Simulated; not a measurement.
# BaTe2: the cost of one run

Program: an electronic-structure code. Level of theory: DFT PBEsol, scalar-relativistic, plane waves, PAW. These are calculated values, not measurements.

## (1) Starting point

It takes space group I4/mcm (No. 140, tetragonal). Conventional cell: a = 7.266 Å, b = 7.266 Å, c = 9.083 Å, α = 90.00°, β = 90.00°, γ = 90.00°. Ba (site symmetry 422) is surrounded by 8 Te at 3.62 Å. Te (site symmetry m2m) is surrounded by 1 Te at 2.80 Å and 4 Ba at 3.62 Å.

As a file:

```cif
data_structure
_symmetry_space_group_name_H-M 'I4/mcm'
_symmetry_Int_Tables_number 140
_cell_length_a 7.2658
_cell_length_b 7.2658
_cell_length_c 9.0832
_cell_angle_alpha 90.000
_cell_angle_beta 90.000
_cell_angle_gamma 90.000
_cell_volume 479.51
loop_
_atom_site_label
_atom_site_type_symbol
_atom_site_symmetry_multiplicity
_atom_site_Wyckoff_symbol
_atom_site_fract_x
_atom_site_fract_y
_atom_site_fract_z
_atom_site_occupancy
Ba1 Ba 4 a 0.00000 0.00000 0.75000 1
Te1 Te 8 h 0.36394 0.86394 0.50000 1
```

The structure comes from the Materials Project (structure only).

## (2) The base run

input.yaml

```yaml
crystal:
  lattice:
    - [-3.6328757505, 3.6328757505, 4.5416217495]
    - [3.6328757505, -3.6328757505, 4.5416217495]
    - [3.6328757505, 3.6328757505, -4.5416217495]
  atoms:
    - { symbol: Ba, position: [0.75, 0.75, 0.0] }
    - { symbol: Ba, position: [0.25, 0.25, 0.0] }
    - { symbol: Te, position: [0.36393549, 0.86393549, 0.22787098] }
    - { symbol: Te, position: [0.86393549, 0.63606451, 0.5] }
    - { symbol: Te, position: [0.63606451, 0.13606451, 0.77212902] }
    - { symbol: Te, position: [0.13606451, 0.36393549, 0.5] }
basis:
  ecutwfc: 500
  fft_grid_basis: typed
kpoints:
  mp_grid: { grid: [6, 6, 6] }
hamiltonian:
  xc: pbesol
  pseudopotentials: { kind: paw }
scf:
  occupations: { method: gaussian, width: 0.05 }
output:
  forces: true
  stress: true
  eigenvalues: true
  bader: true
  write_density: true
  volumetric_format: npy
  elf: true
```

Started as:

```sh
$ dft run input.yaml --threads 2 --pin off --max-ram 4096MiB --backend cpu --events-out ev --progress --plain --runs-dir out
```

**Question.** How long does this run take on 2 threads of Arm Neoverse N1, shared host, and how much memory does it need?

About 63 s, with a peak of 0.76 GiB.
